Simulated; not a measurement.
# LuAs: the cell at several levels of theory

How does the equilibrium cell of LuAs built on the rocksalt prototype depend on the functional? It is relaxed with PBE and r2SCAN.

Program: an electronic-structure code. PAW datasets, plane waves, zero pressure. The values are computed, spin-unpolarised, and not measurements.

## Step 1: The system as given

This is the cell as the run starts from it, not yet at rest; its lengths are not the crystal's.

It is cubic, Fm-3m (No. 225); conventional cell a = 6.373 Å, 32.36 Å³ an atom. Around Lu lie 6 As at 3.19 Å; around As lie 6 Lu at 3.19 Å.

Coordinates:

```
Lu As
1.0
     0.00000    3.18657    3.18657
     3.18657    0.00000    3.18657
     3.18657    3.18657    0.00000
Lu As
1 1
Cartesian
  0.0000 0.0000 0.0000
  3.1866 3.1866 3.1866
```

## Step 2: Relaxing with PBE

File input.yaml:

```yaml
crystal:
  lattice:
    - [0.0, 3.186567, 3.186567]
    - [3.186567, 0.0, 3.186567]
    - [3.186567, 3.186567, 0.0]
  atoms:
    - { symbol: Lu, position: [0.0, 0.0, 0.0] }
    - { symbol: As, position: [0.5, 0.5, 0.5] }
kpoints:
  mp_grid: { grid: [6, 6, 6] }
hamiltonian:
  xc: pbe
scf:
  occupations: { method: fermi_dirac, width: 0.02 }
relax:
  f_tol: 0.005
  cell: {}
```

The run is started by

```
$ dft run input.yaml --threads 2 --pin off --max-ram 2211MiB --backend cpu --events-out ev --progress --plain --runs-dir out
```

Log:

```text
Warning: RAYON_NUM_THREADS=2 ignored (pool sized by the plan → 2); use --threads N
Engine: dft, aarch64-unknown-linux-gnu
Pseudopotentials: kind: paw
Pseudopotential: Lu, paw, valence charge 25, recommended cutoff 420 eV (normal), Lu.paw
Pseudopotential: As, paw, valence charge 15, recommended cutoff 420 eV (normal), As.paw
Functional definition: PBE
  parameter kappa = 0.804
  parameter beta = 0.06672455060314922
  exchange = pbe_x(kappa = kappa, mu = beta*pi^2/3)
  correlation = pbe_c(beta = beta)
Crystal: 2 atoms, lattice volume = 64.714 Å³
Basis set: ecut = 420 eV, 1243 PW (Γ), exchange–correlation on 64×64×64 points (8 copies of the dense FFT grid, shifted against one another)
Bands: 24, of which v1, the nominal top of the filled ones, is band 20 counted from 1 (19 counted from 0)
Symmetry: 48 space group operations
Space group: Fm-3m (ITA 225), of the structure as read, at distance tolerance 4.0e-5 Å
k-points: 16 of 216
Non-local potential: Lu, projectors of the file, l = 0: 3, l = 1: 2, l = 2: 2, l = 3: 3
Non-local potential: As, projectors of the file, l = 0: 2, l = 1: 2, l = 2: 3, l = 3: 1
PAW form: soft (Blöchl's): semilocal exchange-correlation on the pseudo side does not see the compensation charge
PAW one-centre angular grid: Lu, 590 points (default); XC on 64 Gauss nodes
PAW one-centre angular grid: As, 590 points (default); XC on 64 Gauss nodes
Initial density: superposition of atomic densities (neutral atoms: chi_scale 0, normalization atom), corrected by the library's trained network
Initial wavefunctions: pseudopotential atomic-orbital guess
Functional: x = pbe(κ = 0.804, μ = 0.2195149727645171), c = pbe(β = 0.06672455060314922)
SCF iter   1: F=—  HF=-19590.392959 eV  |F-HF|=—  |Δ(HF+E_count)|=         —  Δρ=8.03e-4  dr2=1.82e-4  ethr=1.77e-3  ⟨swp⟩=5.4  Hψ=1762  notcnv=0
preconditioner: auto → Kerker (q_TF=auto, 2.518 Å⁻¹)  [metal: Δε(μ)=0.001 eV  Ē_g=7.797 eV  σ=0.020 eV  W_gap=0.01  n_scr=14 (ndim 8)  ℏωp=21.7 eV  f_vac=0.017  D(μ)=0.69/eV (n_scr^D=0)]
SCF iter   2: F=—  HF=-19590.390272 eV  |F-HF|=—  |Δ(HF+E_count)|=   2.69e-3  Δρ=9.20e-4  dr2=4.19e-4  ethr=4.54e-7  ⟨swp⟩=5.6  Hψ=1540  notcnv=0
SCF iter   3: F=—  HF=-19590.389364 eV  |F-HF|=—  |Δ(HF+E_count)|=   9.07e-4  Δρ=4.18e-4  dr2=6.87e-5  ethr=4.54e-7  ⟨swp⟩=3.0  Hψ=840  notcnv=0
SCF iter   4: F=—  HF=-19590.389344 eV  |F-HF|=—  |Δ(HF+E_count)|=   2.01e-5  Δρ=1.73e-4  dr2=1.12e-5  ethr=1.72e-7  ⟨swp⟩=3.1  Hψ=882  notcnv=0
SCF iter   5: F=—  HF=-19590.389353 eV  |F-HF|=—  |Δ(HF+E_count)|=   8.30e-6  Δρ=3.59e-5  dr2=1.10e-6  ethr=2.79e-8  ⟨swp⟩=2.1  Hψ=722  notcnv=0
SCF iter   6: F=—  HF=-19590.389352 eV  |F-HF|=—  |Δ(HF+E_count)|=   3.91e-7  Δρ=2.31e-5  dr2=5.48e-7  ethr=2.76e-9  ⟨swp⟩=2.6  Hψ=746  notcnv=0
SCF iter   7: F=—  HF=-19590.389353 eV  |F-HF|=—  |Δ(HF+E_count)|=   3.64e-7  Δρ=9.08e-6  dr2=9.90e-8  ethr=2.50e-10  ⟨swp⟩=5.4  Hψ=2214  notcnv=0
SCF iter   8: F=—  HF=-19590.389353 eV  |F-HF|=—  |Δ(HF+E_count)|=   2.54e-8  Δρ=2.41e-6  dr2=4.83e-9  ethr=2.48e-10  ⟨swp⟩=5.5  Hψ=1727  notcnv=0
SCF iter   9: F=-19590.389353 eV  HF=-19590.389353 eV  |F-HF|=8.68e-9  |Δ(HF+E_count)|=   2.14e-8  Δρ=4.18e-7  dr2=5.74e-11  ethr=1.21e-11  ⟨swp⟩=5.3  Hψ=1647  notcnv=0
SCF 1 converged in 9 iterations: F = -19590.389353 eV  dr2 = 5.74e-11
relax step   1: F+E_penalty+E_count = -19590.38935265 eV  Δ(F+E_penalty+E_count) = +0.000e0 eV  max|allowed force component| = 3.747e-30 eV/Å  Δτ_max = 0.0000 Å  P = -13.562 GPa  Ω = 64.714 Å³  (9 SCF iters, dr2 threshold 1.00e-7 eV, accepted)
Crystal: 2 atoms, lattice volume = 55.704 Å³
Basis set: ecut = 420 eV, 1067 PW (Γ), exchange–correlation on 64×64×64 points (8 copies of the dense FFT grid, shifted against one another)
Initial density: handed on by an earlier stage of this run
Initial wavefunctions: those handed on with the density
iter 1 solved again at ethr=1.59e-4 eV; its pass at ethr=3.10e-3 eV (dr2=6.36e-2 eV) is discarded
SCF iter   1: F=—  HF=-19591.099362 eV  |F-HF|=—  |Δ(HF+E_count)|=         —  Δρ=7.53e-3  dr2=6.40e-2  ethr=1.59e-4  ⟨swp⟩=2.0  Hψ=2964  notcnv=0
preconditioner: auto → none  [insulator: Δε(μ)=0.307 eV  Ē_g=8.059 eV  σ=0.020 eV  W_gap=1.00  n_scr=14 (ndim 8)  ℏωp=23.3 eV  f_vac=0.000  D(μ)=0.00/eV (n_scr^D=0)  ε∞_Penn≈9.4]
SCF iter   2: F=—  HF=-19591.082085 eV  |F-HF|=—  |Δ(HF+E_count)|=   1.73e-2  Δρ=3.89e-3  dr2=1.09e-2  ethr=1.59e-4  ⟨swp⟩=3.9  Hψ=785  notcnv=0
SCF iter   3: F=—  HF=-19591.078581 eV  |F-HF|=—  |Δ(HF+E_count)|=   3.50e-3  Δρ=1.40e-3  dr2=1.07e-3  ethr=2.72e-5  ⟨swp⟩=4.6  Hψ=1082  notcnv=0
SCF iter   4: F=—  HF=-19591.078571 eV  |F-HF|=—  |Δ(HF+E_count)|=   1.09e-5  Δρ=8.75e-4  dr2=2.24e-4  ethr=2.67e-6  ⟨swp⟩=3.2  Hψ=990  notcnv=0
SCF iter   5: F=—  HF=-19591.078569 eV  |F-HF|=—  |Δ(HF+E_count)|=   1.28e-6  Δρ=1.52e-4  dr2=8.19e-6  ethr=5.61e-7  ⟨swp⟩=2.9  Hψ=878  notcnv=0
SCF iter   6: F=—  HF=-19591.078573 eV  |F-HF|=—  |Δ(HF+E_count)|=   3.36e-6  Δρ=2.76e-5  dr2=2.03e-7  ethr=2.05e-8  ⟨swp⟩=2.4  Hψ=663  notcnv=0
SCF iter   7: F=-19591.078573 eV  HF=-19591.078573 eV  |F-HF|=3.30e-9  |Δ(HF+E_count)|=   2.58e-7  Δρ=8.32e-6  dr2=1.56e-8  ethr=5.00e-10  ⟨swp⟩=5.9  Hψ=1804  notcnv=0
SCF 2 converged in 7 iterations: F = -19591.078573 eV  dr2 = 1.56e-8
relax step   2: F+E_penalty+E_count = -19591.07857292 eV  Δ(F+E_penalty+E_count) = -6.892e-1 eV  max|allowed force component| = 6.574e-30 eV/Å  Δτ_max = 0.0000 Å  P = -10.200 GPa  Ω = 55.704 Å³  energy of the carried Pulay correction = +1.779e-3 eV  (7 SCF iters, dr2 threshold 2.00e-7 eV, accepted)
Crystal: 2 atoms, lattice volume = 47.571 Å³
Basis set: ecut = 420 eV, 941 PW (Γ), exchange–correlation on 64×64×64 points (8 copies of the dense FFT grid, shifted against one another)
iter 1 solved again at ethr=1.46e-4 eV; its pass at ethr=3.10e-3 eV (dr2=5.84e-2 eV) is discarded
SCF iter   1: F=—  HF=-19591.440644 eV  |F-HF|=—  |Δ(HF+E_count)|=         —  Δρ=8.24e-3  dr2=5.94e-2  ethr=1.46e-4  ⟨swp⟩=2.3  Hψ=2855  notcnv=0
preconditioner: auto → none  [insulator: Δε(μ)=0.188 eV  Ē_g=13.023 eV  σ=0.020 eV  W_gap=0.98  n_scr=14 (ndim 8)  ℏωp=28.5 eV  f_vac=0.000  D(μ)=0.07/eV (n_scr^D=0)  ε∞_Penn≈5.8]
SCF iter   2: F=—  HF=-19591.421703 eV  |F-HF|=—  |Δ(HF+E_count)|=   1.89e-2  Δρ=3.85e-3  dr2=6.69e-3  ethr=1.46e-4  ⟨swp⟩=3.9  Hψ=765  notcnv=0
SCF iter   3: F=—  HF=-19591.419755 eV  |F-HF|=—  |Δ(HF+E_count)|=   1.95e-3  Δρ=1.46e-3  dr2=9.90e-4  ethr=1.67e-5  ⟨swp⟩=3.4  Hψ=907  notcnv=0  defer=1
SCF iter   4: F=—  HF=-19591.419647 eV  |F-HF|=—  |Δ(HF+E_count)|=   1.09e-4  Δρ=9.97e-4  dr2=2.48e-4  ethr=2.48e-6  ⟨swp⟩=2.8  Hψ=780  notcnv=0  defer=1
SCF iter   5: F=—  HF=-19591.419600 eV  |F-HF|=—  |Δ(HF+E_count)|=   4.66e-5  Δρ=2.31e-4  dr2=1.73e-5  ethr=6.20e-7  ⟨swp⟩=2.2  Hψ=702  notcnv=0  defer=1
SCF iter   6: F=—  HF=-19591.419604 eV  |F-HF|=—  |Δ(HF+E_count)|=   3.75e-6  Δρ=5.82e-5  dr2=8.70e-7  ethr=4.34e-8  ⟨swp⟩=2.0  Hψ=599  notcnv=0  defer=1
SCF iter   7: F=-19591.419604 eV  HF=-19591.419604 eV  |F-HF|=2.27e-9  |Δ(HF+E_count)|=   7.11e-7  Δρ=6.27e-6  dr2=6.69e-9  ethr=5.00e-10  ⟨swp⟩=5.2  Hψ=1712  notcnv=0
SCF 3 converged in 7 iterations: F = -19591.419604 eV  dr2 = 6.69e-9
relax step   3: F+E_penalty+E_count = -19591.41960436 eV  Δ(F+E_penalty+E_count) = -3.410e-1 eV  max|allowed force component| = 1.315e-30 eV/Å  Δτ_max = 0.0000 Å  P = -1.971 GPa  Ω = 47.571 Å³  energy of the carried Pulay correction = +3.631e-3 eV  (7 SCF iters, dr2 threshold 2.00e-7 eV, accepted)
Crystal: 2 atoms, lattice volume = 45.966 Å³
Basis set: ecut = 420 eV, 893 PW (Γ), exchange–correlation on 64×64×64 points (8 copies of the dense FFT grid, shifted against one another)
iter 1 solved again at ethr=7.10e-6 eV; its pass at ethr=3.10e-3 eV (dr2=2.84e-3 eV) is discarded
SCF iter   1: F=—  HF=-19591.427931 eV  |F-HF|=—  |Δ(HF+E_count)|=         —  Δρ=1.91e-3  dr2=2.98e-3  ethr=7.10e-6  ⟨swp⟩=2.2  Hψ=2575  notcnv=0
preconditioner: auto → none  [insulator: Δε(μ)=0.193 eV  Ē_g=12.988 eV  σ=0.020 eV  W_gap=0.98  n_scr=14 (ndim 8)  ℏωp=29.0 eV  f_vac=0.000  D(μ)=0.06/eV (n_scr^D=0)  ε∞_Penn≈6.0]
SCF iter   2: F=—  HF=-19591.426904 eV  |F-HF|=—  |Δ(HF+E_count)|=   1.03e-3  Δρ=8.19e-4  dr2=2.76e-4  ethr=7.10e-6  ⟨swp⟩=3.1  Hψ=695  notcnv=0
SCF iter   3: F=—  HF=-19591.426840 eV  |F-HF|=—  |Δ(HF+E_count)|=   6.43e-5  Δρ=3.16e-4  dr2=4.47e-5  ethr=6.90e-7  ⟨swp⟩=2.8  Hψ=695  notcnv=0
SCF iter   4: F=—  HF=-19591.426833 eV  |F-HF|=—  |Δ(HF+E_count)|=   7.13e-6  Δρ=2.43e-4  dr2=1.44e-5  ethr=1.12e-7  ⟨swp⟩=2.1  Hψ=727  notcnv=0
SCF iter   5: F=—  HF=-19591.426828 eV  |F-HF|=—  |Δ(HF+E_count)|=   4.77e-6  Δρ=5.30e-5  dr2=8.64e-7  ethr=3.60e-8  ⟨swp⟩=2.0  Hψ=658  notcnv=0
SCF iter   6: F=-19591.426828 eV  HF=-19591.426828 eV  |F-HF|=2.70e-8  |Δ(HF+E_count)|=   1.60e-7  Δρ=1.38e-5  dr2=4.56e-8  ethr=5.00e-10  ⟨swp⟩=5.6  Hψ=1704  notcnv=0
SCF 4 converged in 6 iterations: F = -19591.426828 eV  dr2 = 4.56e-8
relax step   4: F+E_penalty+E_count = -19591.42682842 eV  Δ(F+E_penalty+E_count) = -7.224e-3 eV  max|allowed force component| = 6.048e-30 eV/Å  Δτ_max = 0.0000 Å  P = +0.682 GPa  Ω = 45.966 Å³  energy of the carried Pulay correction = +4.028e-3 eV  (6 SCF iters, dr2 threshold 2.00e-7 eV, accepted)
Crystal: 2 atoms, lattice volume = 46.368 Å³
iter 1 solved again at ethr=4.56e-7 eV; its pass at ethr=3.10e-3 eV (dr2=1.82e-4 eV) is discarded
SCF iter   1: F=—  HF=-19591.427621 eV  |F-HF|=—  |Δ(HF+E_count)|=         —  Δρ=4.86e-4  dr2=1.98e-4  ethr=4.56e-7  ⟨swp⟩=3.1  Hψ=2481  notcnv=0
preconditioner: auto → none  [insulator: Δε(μ)=0.251 eV  Ē_g=12.960 eV  σ=0.020 eV  W_gap=1.00  n_scr=14 (ndim 8)  ℏωp=28.9 eV  f_vac=0.000  D(μ)=0.01/eV (n_scr^D=0)  ε∞_Penn≈6.0]
SCF iter   2: F=—  HF=-19591.427551 eV  |F-HF|=—  |Δ(HF+E_count)|=   6.98e-5  Δρ=2.04e-4  dr2=1.72e-5  ethr=4.56e-7  ⟨swp⟩=2.0  Hψ=585  notcnv=0
SCF iter   3: F=—  HF=-19591.427547 eV  |F-HF|=—  |Δ(HF+E_count)|=   4.17e-6  Δρ=7.69e-5  dr2=2.68e-6  ethr=4.31e-8  ⟨swp⟩=2.9  Hψ=705  notcnv=0
SCF iter   4: F=—  HF=-19591.427547 eV  |F-HF|=—  |Δ(HF+E_count)|=   4.37e-7  Δρ=6.02e-5  dr2=9.09e-7  ethr=6.71e-9  ⟨swp⟩=2.1  Hψ=715  notcnv=0
SCF iter   5: F=-19591.427546 eV  HF=-19591.427546 eV  |F-HF|=2.72e-9  |Δ(HF+E_count)|=   3.36e-7  Δρ=1.33e-5  dr2=5.48e-8  ethr=5.00e-10  ⟨swp⟩=4.7  Hψ=2069  notcnv=0
SCF 5 converged in 5 iterations: F = -19591.427546 eV  dr2 = 5.48e-8
relax step   5: F+E_penalty+E_count = -19591.42754625 eV  Δ(F+E_penalty+E_count) = -7.178e-4 eV  max|allowed force component| = 2.268e-30 eV/Å  Δτ_max = 0.0000 Å  P = -0.025 GPa  Ω = 46.368 Å³  energy of the carried Pulay correction = +3.928e-3 eV  (5 SCF iters, dr2 threshold 2.00e-7 eV, accepted)
Basis set: ecut = 420 eV, 893 PW (Γ), exchange–correlation on 54×54×54 points (8 copies of the dense FFT grid, shifted against one another)
Initial wavefunctions: pseudopotential atomic-orbital guess (no wavefunctions were taken with the density)
iter 1 solved again at ethr=4.52e-9 eV; its pass at ethr=3.10e-3 eV (dr2=1.81e-6 eV) is discarded
SCF iter   1: F=—  HF=-19591.425905 eV  |F-HF|=—  |Δ(HF+E_count)|=         —  Δρ=1.33e-4  dr2=1.47e-6  ethr=4.52e-9  ⟨swp⟩=5.8  Hψ=3748  notcnv=0
preconditioner: auto → none  [insulator: Δε(μ)=0.243 eV  Ē_g=12.963 eV  σ=0.020 eV  W_gap=1.00  n_scr=14 (ndim 8)  ℏωp=28.9 eV  f_vac=0.000  D(μ)=0.02/eV (n_scr^D=0)  ε∞_Penn≈6.0]
SCF iter   2: F=—  HF=-19591.425904 eV  |F-HF|=—  |Δ(HF+E_count)|=   9.88e-7  Δρ=1.00e-4  dr2=2.02e-6  ethr=3.68e-9  ⟨swp⟩=2.9  Hψ=923  notcnv=0
SCF iter   3: F=—  HF=-19591.425905 eV  |F-HF|=—  |Δ(HF+E_count)|=   4.78e-7  Δρ=4.15e-5  dr2=2.62e-7  ethr=3.68e-9  ⟨swp⟩=2.9  Hψ=809  notcnv=0
SCF iter   4: F=—  HF=-19591.425905 eV  |F-HF|=—  |Δ(HF+E_count)|=   9.37e-8  Δρ=1.65e-5  dr2=3.23e-8  ethr=6.54e-10  ⟨swp⟩=2.9  Hψ=890  notcnv=0
SCF iter   5: F=—  HF=-19591.425905 eV  |F-HF|=—  |Δ(HF+E_count)|=   6.26e-8  Δρ=5.36e-6  dr2=3.20e-9  ethr=8.08e-11  ⟨swp⟩=2.0  Hψ=648  notcnv=0
SCF iter   6: F=—  HF=-19591.425905 eV  |F-HF|=—  |Δ(HF+E_count)|=   8.23e-9  Δρ=5.65e-7  dr2=6.58e-11  ethr=8.00e-12  ⟨swp⟩=2.2  Hψ=700  notcnv=0
SCF iter   7: F=-19591.425905 eV  HF=-19591.425905 eV  |F-HF|=3.64e-12  |Δ(HF+E_count)|=  2.91e-11  Δρ=1.59e-7  dr2=4.99e-12  ethr=1.00e-12  ⟨swp⟩=7.7  Hψ=2477  notcnv=0
SCF 6 converged in 7 iterations: F = -19591.425905 eV  dr2 = 4.99e-12
relax step   6: F+E_penalty+E_count = -19591.42590473 eV  Δ(F+E_penalty+E_count) = +1.642e-3 eV  max|allowed force component| = 1.446e-30 eV/Å  Δτ_max = 0.0000 Å  P = -0.057 GPa  Ω = 46.368 Å³  stress off target by 5.71e-2 GPa  SCF on the basis re-selected at this cell (its energy is not comparable with the rows above)  (7 SCF iters)
basis re-selected at this cell: Δ(F+E_penalty+E_count) = +1.642e-3 eV, ΔP = -0.032 GPa vs the last step (what re-selecting the basis moved, of the pressure what is left beyond the Pulay correction that the steps carried, after the strain that the cell walked since its last selection, with what the two solves' SCF thresholds leave and, on support functions, any second-order correction that the steps lacked; it is no measure of the basis error at this ecutwfc). The dense FFT grid was sized anew with the basis: this SCF ran on 27×27×27 points, the steps before it on 32×32×32, so part of this shift can come from that change (see relax.cell in the input reference). This SCF's stress stands 5.71e-2 GPa from its target on what of the cell is left free (relax.cell.stress_tol is 5.00e-2 GPa) and its largest allowed force component is 1.45e-30 eV/Å (relax.f_tol is 5.00e-3 eV/Å): not within both, so this SCF does not close the relaxation
Crystal: 2 atoms, lattice volume = 46.336 Å³
iter 1 solved again at ethr=3.01e-9 eV; its pass at ethr=3.10e-3 eV (dr2=1.20e-6 eV) is discarded
SCF iter   1: F=—  HF=-19591.425920 eV  |F-HF|=—  |Δ(HF+E_count)|=         —  Δρ=3.96e-5  dr2=1.29e-6  ethr=3.01e-9  ⟨swp⟩=3.1  Hψ=2409  notcnv=0
preconditioner: auto → none  [insulator: Δε(μ)=0.241 eV  Ē_g=12.964 eV  σ=0.020 eV  W_gap=0.99  n_scr=14 (ndim 8)  ℏωp=28.9 eV  f_vac=0.000  D(μ)=0.02/eV (n_scr^D=0)  ε∞_Penn≈6.0]
SCF iter   2: F=—  HF=-19591.425919 eV  |F-HF|=—  |Δ(HF+E_count)|=   1.45e-6  Δρ=1.71e-5  dr2=1.18e-7  ethr=3.01e-9  ⟨swp⟩=2.1  Hψ=575  notcnv=0
SCF iter   3: F=—  HF=-19591.425919 eV  |F-HF|=—  |Δ(HF+E_count)|=   2.88e-8  Δρ=6.46e-6  dr2=1.89e-8  ethr=2.95e-10  ⟨swp⟩=2.0  Hψ=702  notcnv=0
SCF iter   4: F=-19591.425919 eV  HF=-19591.425919 eV  |F-HF|=6.49e-9  |Δ(HF+E_count)|=   3.38e-9  Δρ=4.79e-6  dr2=5.71e-9  ethr=2.04e-11  ⟨swp⟩=6.1  Hψ=1908  notcnv=0
SCF 7 converged in 4 iterations: F = -19591.425919 eV  dr2 = 5.71e-9
relax step   7: F+E_penalty+E_count = -19591.42591877 eV  Δ(F+E_penalty+E_count) = -1.404e-5 eV  max|allowed force component| = 1.055e-29 eV/Å  Δτ_max = 0.0000 Å  P = -0.001 GPa  Ω = 46.336 Å³  energy of the carried Pulay correction = +8.165e-6 eV  (4 SCF iters, dr2 threshold 8.14e-9 eV, accepted)
iter 1 solved again at ethr=1.16e-9 eV; its pass at ethr=3.10e-3 eV (dr2=4.66e-7 eV) is discarded
SCF iter   1: F=—  HF=-19591.425912 eV  |F-HF|=—  |Δ(HF+E_count)|=         —  Δρ=4.96e-6  dr2=6.13e-9  ethr=1.16e-9  ⟨swp⟩=6.4  Hψ=4294  notcnv=0
preconditioner: auto → none  [insulator: Δε(μ)=0.241 eV  Ē_g=12.963 eV  σ=0.020 eV  W_gap=0.99  n_scr=14 (ndim 8)  ℏωp=28.9 eV  f_vac=0.000  D(μ)=0.02/eV (n_scr^D=0)  ε∞_Penn≈6.0]
SCF iter   2: F=—  HF=-19591.425911 eV  |F-HF|=—  |Δ(HF+E_count)|=   1.00e-6  Δρ=1.79e-6  dr2=1.47e-9  ethr=1.53e-11  ⟨swp⟩=3.3  Hψ=954  notcnv=0
SCF iter   3: F=—  HF=-19591.425911 eV  |F-HF|=—  |Δ(HF+E_count)|=  7.86e-10  Δρ=1.53e-6  dr2=6.30e-10  ethr=3.66e-12  ⟨swp⟩=2.9  Hψ=814  notcnv=0
SCF iter   4: F=—  HF=-19591.425911 eV  |F-HF|=—  |Δ(HF+E_count)|=  2.18e-11  Δρ=4.42e-7  dr2=4.82e-11  ethr=1.57e-12  ⟨swp⟩=2.0  Hψ=619  notcnv=0
SCF iter   5: F=-19591.425911 eV  HF=-19591.425911 eV  |F-HF|=0.00e0  |Δ(HF+E_count)|=  1.09e-11  Δρ=9.12e-8  dr2=1.76e-12  ethr=1.00e-12  ⟨swp⟩=7.6  Hψ=2364  notcnv=0
SCF 8 converged in 5 iterations: F = -19591.425911 eV  dr2 = 1.76e-12
relax step   8: F+E_penalty+E_count = -19591.42591136 eV  Δ(F+E_penalty+E_count) = +7.404e-6 eV  max|allowed force component| = 5.588e-31 eV/Å  Δτ_max = 0.0000 Å  P = -0.001 GPa  Ω = 46.336 Å³  stress off target by 6.04e-4 GPa  SCF on the basis re-selected at this cell (its energy is not comparable with the rows above)  (5 SCF iters)
basis re-selected at this cell: Δ(F+E_penalty+E_count) = +7.404e-6 eV, ΔP = +0.000 GPa vs the last step (what re-selecting the basis moved, of the pressure what is left beyond the Pulay correction that the steps carried, after the strain that the cell walked since its last selection, with what the two solves' SCF thresholds leave and, on support functions, any second-order correction that the steps lacked; it is no measure of the basis error at this ecutwfc). This SCF's stress stands 6.04e-4 GPa from its target on what of the cell is left free (relax.cell.stress_tol is 5.00e-2 GPa) and its largest allowed force component is 5.59e-31 eV/Å (relax.f_tol is 5.00e-3 eV/Å): within both
SCF converged after 5 iterations
Free energy (F): -19591.425911 eV
Harris-Foulkes:  -19591.425911 eV  (|F-HF|=0.00e0)
Internal energy: -19591.425858 eV  (E = F + TS)
E sigma→0 (E₀):  -19591.425885 eV
Entropy (-TS):   -0.000053 eV (-0.026 meV/atom)
Fermi energy:    13.094094 eV
--- Per-component energies (eV) ---
  E_band       = -189.198854
  E_kinetic    = 523.175224
  E_local      = -8253.244859  (includes V_loc(G=0)·N_el)
  E_nonlocal   = -95.225614
  E_hartree    = 3695.030935
  E_xc         = -298.957251
  E_vxc        = -339.673482  (∫ρ·V_xc dr)
  E_paw        = -9208.885325  (= ΣΔE_a)
  E_vpaw       = 585.707931  (= ΣTr[D̂ρ^β])
  E_aug_tail   = 0.000041  (compensation charges beyond the density's cutoff)
  E_ewald      = -5953.319010
  E_smearing   = -0.000053  (= −TS)
  E_closure    = 0.000000  (closes the sum)
  Σ components = -19591.425911   (vs F -19591.425911, Δ=0.00e0)
--- Forces (eV/Å), atoms counted from 1 ---
  atom   1  Lu     0.00000000     0.00000000     0.00000000
  atom   2  As     0.00000000    -0.00000000    -0.00000000
  max |Σ_I F_I| component: 2.30e-30 eV/Å
--- Stress (GPa, compression-positive) ---
       -0.000604      -0.000000      -0.000000
       -0.000000      -0.000604      -0.000000
       -0.000000       0.000000      -0.000604
  P = ⅓ Tr σ = -0.0006 GPa (-0.006 kbar)
--- Relaxed structure (6 steps of the walk, 6 accepted, 2 SCFs on fresh bases) ---
  F+E_penalty+E_count = -19591.42591136 eV   max|allowed force component| = 5.588e-31 eV/Å   (the final SCF, on the basis selected at the relaxed cell)
  cell:  # Å, volume = 46.3358 Å³
    - [2.9935310693261556e-34, 2.850769271095463, 2.850769271095463]
    - [2.850769271095463, 2.4330006322176138e-33, 2.850769271095463]
    - [2.850769271095463, 2.850769271095463, -1.1146521456859407e-33]
  atoms:
    - { symbol: Lu, position: [-1.8257621363854187e-35, 2.329420656768295e-35, 3.4626523276316806e-35] }
    - { symbol: As, position: [0.5, 0.5, 0.5] }
```

It took 12 s on 2 threads of Arm Neoverse N1, shared host; peak memory 0.35 GiB.

The path of the relaxation:

```csv
step,energy change (meV/atom),largest force (eV/Å),pressure (GPa),volume (Å³/atom)
1,0.0,0.0000,-13.56,32.357
2,-344.6,0.0000,-10.20,27.852
3,-515.1,0.0000,-1.97,23.785
4,-518.7,0.0000,0.68,22.983
5,-519.1,0.0000,-0.03,23.184
6,-518.3,0.0000,-0.06,23.184
7,-518.3,0.0000,0.00,23.168
8,-518.3,0.0000,0.00,23.168
```

Step 6 solves the same cell on a plane-wave basis chosen anew, so the energy can jump there without a move.

The table lists every geometry solved, with passes on a fresh basis, whose energies don't compare exactly with the rows above.

```
                       before   after    change
                a (Å)   6.373   5.702  -10.54 %
     volume (Å³/atom)  32.357  23.168  -28.40 %
shortest distance (Å)   3.187   2.851  -10.54 %
          space group   Fm-3m   Fm-3m      same
```

(Continued in part 2 of 2.)
